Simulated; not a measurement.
# F2ISi: ladder of methods at one geometry, by script

How do the methods compare on F2ISi, in result and in cost? Aim: a ladder of methods at one geometry, for F2ISi, run from a script. SMILES: F[Si](F)I.

Program: an electronic-structure code, driven from Python. The levels of theory stand in the script. These are calculated values, not measurements.

### 1 The system

Bond lengths: F1–Si2 1.609 Å, Si2–F3 1.576 Å, Si2–I4 2.441 Å. Angles: F1–Si2–F3 106.2°, F1–Si2–I4 111.8°, F3–Si2–I4 106.6°.

The script holds or builds the structure itself.

### 2 The code

methods_f2isi.py reads:

```python
from dataclasses import dataclass

import dft as az


@dataclass(frozen=True)
class Settings:
    basis_set: str = "def2-SVP"


cfg = Settings()

GEOMETRY = """
F    -0.89070   -1.19490    0.66510
Si    0.00370    0.13330    0.50390
F     1.49360   -0.35590    0.34440
I    -0.55100    1.35710   -1.53360
"""

mol = az.Crystal.molecule()
for line in GEOMETRY.strip().splitlines():
    symbol, *xyz = line.split()
    mol = mol.atom(symbol, [float(v) for v in xyz])

base = (
    mol.calculation()
    .basis(gaussian=cfg.basis_set)
    .spin("collinear", total=1)
)

methods = ["mp2", "ccsd", "ccsd_t"]
reports = [base.correlation(m).run(threads=1).report for m in methods]
print(f"Hartree-Fock reference {reports[0]['reference_energy_ev'] / 27.211386246:.6f} Ha")
best = reports[-1]["free_energy_ev"] - reports[-1]["reference_energy_ev"]
for method, each in zip(methods, reports):
    gained = each["free_energy_ev"] - each["reference_energy_ev"]
    print(f"{method:8s} total {each['free_energy_ev'] / 27.211386246:.6f} Ha  correlation {gained:9.4f} eV  ({100 * gained / best:.1f} % of the last)")
```

### 3 The input behind the calls

The engine receives this input (first run):

```yaml
crystal:
  periodic: [false, false, false]
  atoms:
    - { symbol: F, position_ang: [-0.8907, -1.1949, 0.6651] }
    - { symbol: Si, position_ang: [0.0037, 0.1333, 0.5039] }
    - { symbol: F, position_ang: [1.4936, -0.3559, 0.3444] }
    - { symbol: I, position_ang: [-0.551, 1.3571, -1.5336] }
basis:
  gaussian:
    orbitals: def2-SVP
magnetization:
  spin_polarized: true
  initial_magnetization: 1.0
correlation:
  method: mp2
```

### 4 Running it

Command:

```console
> python methods_f2isi.py
```

Output:

```text
Hartree-Fock reference -784.323678 Ha
mp2      total -784.882517 Ha  correlation  -15.2068 eV  (95.7 % of the last)
ccsd     total -784.896710 Ha  correlation  -15.5930 eV  (98.2 % of the last)
ccsd_t   total -784.907472 Ha  correlation  -15.8858 eV  (100.0 % of the last)
```

Run time: 33 s. Hardware: 1 thread of Arm Neoverse V1, shared host; peak memory 0.46 GiB.

### 5 What changed from run to run

The engine's inputs for the other runs:

Run 2, against run 1:

```diff
@@ -15 +15 @@
-  method: mp2
+  method: ccsd
```

Run 3, against run 1:

```diff
@@ -15 +15 @@
-  method: mp2
+  method: ccsd_t
```

### 6 What each run gave

The 3 runs, in the order started:

```
run  method  energy (eV)  <S²>  iterations in all  CPU time (s)
  1     mp2  -21357.7413  0.76                 16           1.3
  2    ccsd  -21358.1276  0.76                118            12
  3  ccsd_t  -21358.4204  0.76                118            19
```

Correlation energies (total less mean field):

```
method  correlation (eV)  share of the last  miss against the last (eV)  CPU time (s)
   mp2           -15.207             95.7 %                      +0.679           1.3
  ccsd           -15.593             98.2 %                      +0.293            12
ccsd_t           -15.886            100.0 %                      +0.000            19
```

### 7 Summary of results

| quantity | value |
| --- | --- |
| runs compared | 3 |
| correlation energy, last run | -15.886 eV |

What this shows: mp2 catches 96 % of the correlation energy of ccsd_t. In CPU time, run 3 (ccsd_t) cost about 14 times as much as run 1 (mp2). What to keep in mind:
- The geometry is a force-field or estimated start, not a minimum of this method, and the basis set is short of its limit. A lower total doesn't mark the better method: functionals have no common bound, and MP2 and coupled cluster aren't variational.
- def2 sets replace the cores of elements past krypton by effective core potentials.
- The run takes the species as open-shell (spin multiplicity 2), which needn't be its ground state.
- Inner cores stay frozen; a filled d shell under the valence of the heavier atoms is correlated with it.
